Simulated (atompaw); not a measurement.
# Pseudopotential generation for boron: PAW (atompaw), PBE

Task: generate the file, and judge it by its logarithmic derivatives, its ghosts and its cutoff.

Method: atompaw 4.2.0.5, PBE, scalar-relativistic.

## Step 1: Starting point

Typed settings, in words:

| Property | Result |
| --- | --- |
| element | boron (B, Z = 5) |
| type | PAW |
| frozen core | [He] |
| valence charge | 3 |
| reference configuration | 2s1.5 2p0 (charge +1.5) |
| partial waves | 2s (bound): rc 1.10 bohr; 2s channel at -0.7 Ry: rc 1.10 bohr; 2p (bound, empty): rc 2.20 bohr; 2p channel at -0.15 Ry: rc 2.20 bohr; 3d channel at 0.45 Ry: rc 2.20 bohr; 3d channel at 2.1 Ry: rc 2.20 bohr |
| local potential | bessel scheme, radius 1.55 bohr |
| core correction | smooth core density matched at 1.65 bohr |
| augmentation charge | sinc compensation charge, radius 1.75 bohr; PAW radius 2.20 bohr; waves and projectors: custom rrkj gramschmidtortho |

An earlier all-electron run gives the scale for the radii.

All-electron outer shells of the reference configuration (PBE, scalar-relativistic, ld1.x):

| shell | level (eV) | outermost node (bohr) | outermost maximum (bohr) |
| --- | --- | --- | --- |
| 1s | -202.04 | – | 0.21 |
| 2s | -25.39 | 0.46 | 1.41 |
| 2p | -19.26 | – | 1.32 |
| 3d | -4.89 | – | 3.82 |

## Step 2: Generation

The input, B.input:

```
B 5
GGA-PBE scalarrelativistic loggrid 1500 logderivrange -4 5 226
2 2 0 0 0 0
2 0 1.5
2 1 0
0 0 0
c
v
v
2
2.20 1.75 1.55 1.65
y
-0.7
n
y
-0.15
n
y
0.45
y
2.1
n
custom rrkj gramschmidtortho sinc
bessel
1.10
1.10
2.20
2.20
2.20
2.20
PWSCFOUT
UPFDX 0.0125d0 UPFXMIN -7.d0 UPFZMESH 5.d0
END
```

On the command line:

```sh
$ atompaw < B.input > B.log
```

The output, the file B (summary file):

```text
 Completed calculations for B (AE)

 Exchange-correlation type: GGA, Perdew-Burke-Ernzerhof

 Radial integration grid is logarithmic 
 r0 =   1.4561695E-03 h =   7.2808477E-03   n =      1500 rmax =   8.0000000E+01

 Scalar relativistic calculation

 AEatom converged in  18 iterations
   nz     =   5.00
   delta  =       4.294008889649E-17

 All Electron Orbital energies:         
  n  l      occupancy      energy
  1  0      2.0000000E+00 -1.4849343E+01
  2  0      1.5000000E+00 -1.8658718E+00
  2  1      0.0000000E+00 -1.4153929E+00

 Total energy
   Total                    :      -47.77816893692090

 ---
 Completed calculations for B (SC)

 Exchange-correlation type: GGA, Perdew-Burke-Ernzerhof

 Radial integration grid is logarithmic 
 r0 =   1.4561695E-03 h =   7.2808477E-03   n =      1500 rmax =   8.0000000E+01

 Scalar relativistic calculation

 SCatom converged in   1 iterations
   nz     =   5.00
   delta  =       1.168337760034E-19

 Valence Electron Orbital energies:         
  n  l      occupancy      energy
   2  0      1.5000000E+00 -1.8658718E+00
   2  1      0.0000000E+00 -1.4153929E+00

 Total energy
   Total                    :      -47.77816893686654
   Valence                  :       -9.54607362775712

 PAW parameters: 
       lmax =            2
         rc =    2.2076476286163795     
        irc =         1007
   rc_shape =    1.7613036018325827     
    rc_vloc =    1.5560816002709625     
    rc_core =    1.6494973364193986     
   Vloc: truncated form - Vps(r)=A.sin(qr)/r for r<rc
   Projector type: RRKJ pseudization + Gram-Schmidt ortho.
   Sinc^2 compensation charge shape zeroed at   1.7613E+00

 Number of basis functions     6
 No.   n  nodes  l      Energy         Cp coeff         Occ
  1    2    1    0   -0.1865872E+01  0.1000000E+01  0.1500000E+01
  2  999    2    0   -0.7000000E+00 -0.7458360E-02  0.0000000E+00
  3    2    0    1   -0.1415393E+01  0.1000000E+01  0.0000000E+00
  4  999    1    1   -0.1500000E+00  0.3495279E+00  0.0000000E+00
  5  999    0    2    0.4500000E+00  0.1000000E+01  0.0000000E+00
  6  999    1    2    0.2100000E+01 -0.1551465E+00  0.0000000E+00

 Eigenvalues of overlap operator (in the basis of projectors):
    1        8.03904633E-03
    2        1.04863065E-01
    3        2.07549532E-01
    4        2.53721568E+00
    5        9.46078124E+00
    6        2.24762617E+01

 Orbital leakage outside PAW augmentation regions
   orb  is_core?  %out_of_sphere
   1 0    T           0.00
   2 0    F          21.21
   2 1    F          23.11

 Summary of PAW energies
   Total valence energy     :     -9.54607612393517
   Smooth energy            :      5.00579785406910
   One center               :    -14.55187397800426
   Smooth kinetic           :      1.14663392104566
   Vloc energy              :      0.20991197880516
   Smooth exch-corr         :     -0.78230492889374
   One-center xc            :     -5.96528446279834
```

Wall time 0.51 s (1 thread, shared host).

Partial waves on a coarse radial grid (AE all-electron, PS pseudo):

```tsv
r (bohr)	2s AE	2s PS
0.085	-0.2864	0.0287
0.169	-0.3533	0.0604
0.254	-0.3027	0.0984
0.338	-0.1932	0.1440
0.423	-0.0563	0.1992
0.508	0.0866	0.2632
0.592	0.2222	0.3336
0.677	0.3472	0.4096
0.762	0.4566	0.4869
0.846	0.5486	0.5608
0.931	0.6260	0.6295
1.015	0.6876	0.6880
1.100	0.7352	0.7352
1.185	0.7692	0.7692
1.269	0.7907	0.7907
1.354	0.8015	0.8015
1.438	0.8028	0.8028
1.523	0.7961	0.7961
1.608	0.7825	0.7825
1.692	0.7637	0.7637
1.777	0.7403	0.7403
1.862	0.7134	0.7134
1.946	0.6845	0.6845
2.031	0.6534	0.6534
2.115	0.6218	0.6218
2.200	0.5892	0.5892
```

## Step 3: Logarithmic derivatives

Taken from the files of the generation run. The phase is arctan(r·u′/u) with u = r·R, unwrapped, with energies in Ry. A pole is an energy at which the radial function vanishes at the test radius. The pseudo phase is shifted by a multiple of π to meet the all-electron one at the reference energy. Levels narrower than the energy grid can be missing from the poles. The last column is the largest difference on the grid between −1 and +1 Ry.

| channel | radius (bohr) | reference (Ry) | poles AE | poles PS | window around the reference with phases within 0.05 rad (Ry) | largest difference near zero (rad) |
| --- | --- | --- | --- | --- | --- | --- |
| s | 2.21 | -1.87 | -0.86 | -0.86 | the whole range | 0.000 |
| p | 2.21 | -1.42 | -0.59 | -0.59 | the whole range | 0.000 |
| d | 2.21 | 0.45 | 3.15 | 3.15 | the whole range | 0.000 |

Phases (rad) along the scan:

```tsv
E (Ry)	p AE	p PS	s AE	s PS
-4.00	1.275	1.275	1.226	1.226
-3.52	1.236	1.236	1.157	1.157
-3.04	1.176	1.175	1.025	1.025
-2.56	1.063	1.063	0.671	0.671
-2.08	0.775	0.775	-0.489	-0.489
-1.60	-0.343	-0.343	-1.270	-1.270
-1.12	-1.297	-1.297	-1.502	-1.502
-0.64	-1.555	-1.555	-1.614	-1.614
-0.16	-1.679	-1.679	-1.690	-1.690
0.32	-1.776	-1.776	-1.756	-1.756
0.80	-1.882	-1.882	-1.829	-1.829
1.28	-2.039	-2.039	-1.924	-1.924
1.76	-2.351	-2.354	-2.075	-2.076
2.24	-3.089	-3.099	-2.373	-2.374
2.72	-3.921	-3.928	-3.028	-3.031
3.20	-4.288	-4.291	-3.816	-3.819
3.68	-4.453	-4.454	-4.212	-4.214
4.16	-4.545	-4.545	-4.395	-4.396
4.64	-4.605	-4.605	-4.496	-4.497
```

## Step 4: Plane-wave convergence, by spherical Bessel functions

A separate test, outside the generator: the pseudo-atom's Hamiltonian at the reference potential is diagonalised in spherical Bessel functions j_l(qr) that vanish at 20 bohr, with q² up to the cutoff.

All-electron valence levels (Ry): 2s -1.8659, 2p -1.4154. The lowest levels of each channel (Ry) by cutoff; the last column sums, over occupied levels, occupation times the distance from the level at 400 Ry. A positive value at high cutoff is not a bound level.

```tsv
cutoff (Ry)	s #1	p #1	d #1	f #1	Σ f·Δε (mRy)
8	-1.7719	-1.3871	-0.3568	-0.1442	140.9
10	-1.7934	-1.4045	-0.3582	-0.1442	108.7
15	-1.8320	-1.4150	-0.3593	-0.1442	50.7
18	-1.8504	-1.4153	-0.3595	-0.1442	23.3
25	-1.8619	-1.4153	-0.3595	-0.1442	6.0
30	-1.8648	-1.4154	-0.3595	-0.1442	1.6
35	-1.8656	-1.4154	-0.3595	-0.1442	0.4
40	-1.8657	-1.4154	-0.3596	-0.1442	0.2
45	-1.8657	-1.4154	-0.3596	-0.1442	0.2
400	-1.8659	-1.4154	-0.3596	-0.1442	0.0
```

The sum stays within 10 mRy from 25 Ry and within 1 mRy from 35 Ry. The sum leaves out empty levels, which can need more. Ghost test: no level below the all-electron spectrum of its channel (s, p, d, f tested).

## Step 5: Summary of results

| quantity | value |
| --- | --- |
| cutoffs for 10 and 1 mRy, occupied levels | 25 Ry and 35 Ry |
| bound ghosts | none found |
| largest phase difference near zero energy, channels read | 0.000 rad |
| lowest eigenvalue of the overlap (Bessel basis) | 0.592 (p) |
| share of valence orbitals outside the PAW sphere | 2s 21 %, 2p 23 % |
| UPF file | written |

**Reading.** It counts as soft on the atom at that tolerance, with 25 Ry needed at the looser tolerance. No bound ghost shows below the valence levels. Near zero energy the phases of the channels with partial waves agree within 0.001 rad.
